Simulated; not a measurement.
# wB97X/def2-SVP (core potential) run of AlSnSiH7 (SMILES [SiH3][AlH][SnH3])

Aim: the electronic atomisation energy of AlSnSiH7 at wB97X/def2-SVP (core potential), from 5 runs. 

The calculation is run with an electronic-structure code.

44 further runs of the same task are left out: 44 set aside as unsound or not needed.

## 1. The system as given

The species is AlSnSiH7 (10 atoms), meant as a singlet with charge 0. As SMILES, `[SiH3][AlH][SnH3]`. The coordinates come from a PBE0-D4/def2-TZVP relaxation.

Bond lengths: Si1–Al2 2.456 Å, Al2–Sn3 2.662 Å, Si1–H4 1.492 Å, Si1–H5 1.489 Å, Si1–H6 1.492 Å, Al2–H7 1.590 Å, Sn3–H8 1.713 Å, Sn3–H9 1.712 Å, Sn3–H10 1.713 Å. Some angles: Si1–Al2–Sn3 119.8°, Si1–Al2–H7 121.6°, Sn3–Al2–H7 118.6°, Al2–Si1–H4 109.8°, Al2–Si1–H5 114.3°, Al2–Si1–H6 109.8°, Al2–Sn3–H8 112.0°, Al2–Sn3–H9 113.4°, Al2–Sn3–H10 111.9°, H4–Si1–H5 107.9°.

## 2. A single-point energy at wB97X/def2-SVP (core potential)

job.yaml reads:

```yaml
crystal:
  periodic: [false, false, false]
  atoms:
    - {symbol: Si, position_ang: [-1.727600, 1.016900, -0.987400]}
    - {symbol: Al, position_ang: [0.630900, 0.366100, -0.771800]}
    - {symbol: Sn, position_ang: [1.403800, -1.143700, 1.279600]}
    - {symbol: H, position_ang: [-2.584500, -0.202700, -1.056000]}
    - {symbol: H, position_ang: [-2.025800, 1.852500, -2.183800]}
    - {symbol: H, position_ang: [-2.154500, 1.780100, 0.221500]}
    - {symbol: H, position_ang: [1.723200, 0.824500, -1.833100]}
    - {symbol: H, position_ang: [2.608000, -0.374300, 2.224600]}
    - {symbol: H, position_ang: [0.128400, -1.541500, 2.349800]}
    - {symbol: H, position_ang: [2.081400, -2.629000, 0.759800]}
basis:
  gaussian:
    orbitals: def2-SVP
hamiltonian:
  xc: {name: wB97X}
accuracy: high
output:
  orbitals: {seedname: orbitals}
```

Started as:

```console
$ dft run job.yaml --threads 1 --pin off --max-ram 3480MiB --events-out events.jsonl --progress --plain --runs-dir runs
```

Standard output:

```text
Warning: RAYON_NUM_THREADS=1 ignored (pool sized by the plan → 1); use --threads N
Functional definition: wB97X
  name "wB97X"
  parameter omega = 0.3/bohr
  parameter cx = 0.157706
  parameter cx1 = 0.726479
  parameter cx2 = 1.04760
  parameter cx3 = -5.70635
  parameter cx4 = 13.2794
  parameter css1 = -4.33879
  parameter css2 = 18.2308
  parameter css3 = -31.7430
  parameter css4 = 17.2901
  parameter cos1 = 2.37031
  parameter cos2 = -11.3995
  parameter cos3 = 6.58405
  parameter cos4 = -3.78132
  exchange = spin_sum(e_x_unif_sr(omega)*poly(b97_u_x, 1 - cx, cx1, cx2, cx3, cx4)) + cx*exact_x_sr(omega)
      + exact_x_lr(omega)
  correlation = spin_sum(e_c_pw_same_spin*poly(b97_u_same, 1, css1, css2, css3, css4))
      + integral(e_c_pw_opposite_spin*poly(b97_u_opposite, 1, cos1, cos2, cos3, cos4))
2236 factors; integrals over basis functions are off by at most 3.6e-8 eV
506 factors; integrals over basis functions are off by at most 2.5e-9 eV
mean field evaluation 1: about -20414.5522 eV, gradient 1.1e1 eV
mean field evaluation 2: about -20415.1241 eV, gradient 3.5e0 eV
mean field evaluation 4: about -20415.1785 eV, gradient 1.1e0 eV
mean field evaluation 8: about -20415.2337 eV, gradient 5.7e-2 eV
mean field evaluation 16: about -20415.2337 eV, gradient 7.9e-6 eV
mean field -20415.23370057 eV, -750.2460005534 hartree, gradient 2.4e-8 eV, S^2 0.000000; 0 other end points of the search recorded, 0 dependent functions left out
reference -20415.23369643 eV, -750.2460004015 hartree; 28, 28 occupied and 69, 69 virtual orbitals, 2236 factors
Total energy: -20415.23369643 eV, -750.2460004015 hartree
```

It took 42 s on 1 thread of Intel Xeon Platinum 8259CL at 2.50GHz (Skylake/Cascade Lake), shared host; peak memory 0.7 GiB.

## 3. The Al atom at the same level

in.yaml reads:

```yaml
crystal:
  periodic: [false, false, false]
  atoms:
    - {symbol: Al, position_ang: [0.000000, 0.000000, 0.000000]}
basis:
  gaussian:
    orbitals: def2-SVP
magnetization:
  spin_polarized: true
  initial_magnetization: 1
hamiltonian:
  xc: {name: wB97X}
accuracy: high
```

Run the same way, it converges to -242.26640 Eh (log not shown).

## 4. The H atom at the same level

job.yaml reads:

```yaml
crystal:
  periodic: [false, false, false]
  atoms:
    - {symbol: H, position_ang: [0.000000, 0.000000, 0.000000]}
basis:
  gaussian: {orbitals: def2-SVP}
magnetization: {spin_polarized: true, initial_magnetization: 1}
hamiltonian: {xc: {name: wB97X}}
accuracy: high
```

Run the same way, it converges to -0.50060 Eh (log not shown).

## 5. The Si atom

in.yaml reads:

```yaml
basis:
  gaussian:
    orbitals: def2-SVP
crystal:
  periodic: [false, false, false]
  atoms:
    - symbol: Si
      position_ang: [0.000000, 0.000000, 0.000000]
hamiltonian:
  xc: {name: wB97X}
magnetization:
  spin_polarized: true
  initial_magnetization: 2
accuracy: high
```

Run the same way, it converges to -289.26178 Eh (log not shown).

## 6. The Sn atom at the same level

run.yaml reads:

```yaml
crystal:
  periodic: [false, false, false]
  atoms:
    - {symbol: Sn, position_ang: [0.000000, 0.000000, 0.000000]}
basis:
  gaussian: {orbitals: def2-SVP}
total_charge: 0
magnetization: {spin_polarized: true, initial_magnetization: 2}
hamiltonian: {xc: {name: wB97X}}
accuracy: high
```

Run the same way, it converges to -214.27734 Eh (log not shown).

## 7. What came out

Level: wB97X/def2-SVP (core potential).

```
                     quantity          value
       molecule: total energy  -750.24600 Eh
        molecule: HOMO energy       -9.28 eV
        molecule: LUMO energy       -0.62 eV
      molecule: HOMO–LUMO gap        8.65 eV
        Al atom: total energy  -242.26640 Eh
                Al atom: ⟨S²⟩          0.754
         H atom: total energy    -0.50060 Eh
                 H atom: ⟨S²⟩          0.750
        Si atom: total energy  -289.26178 Eh
                Si atom: ⟨S²⟩          2.004
        Sn atom: total energy  -214.27734 Eh
                Sn atom: ⟨S²⟩          2.002
electronic atomisation energy      25.477 eV
```

**Reading.** Taking the molecule apart into free atoms costs 25.48 eV (588 kcal/mol), before zero-point energy and without spin-orbit coupling.
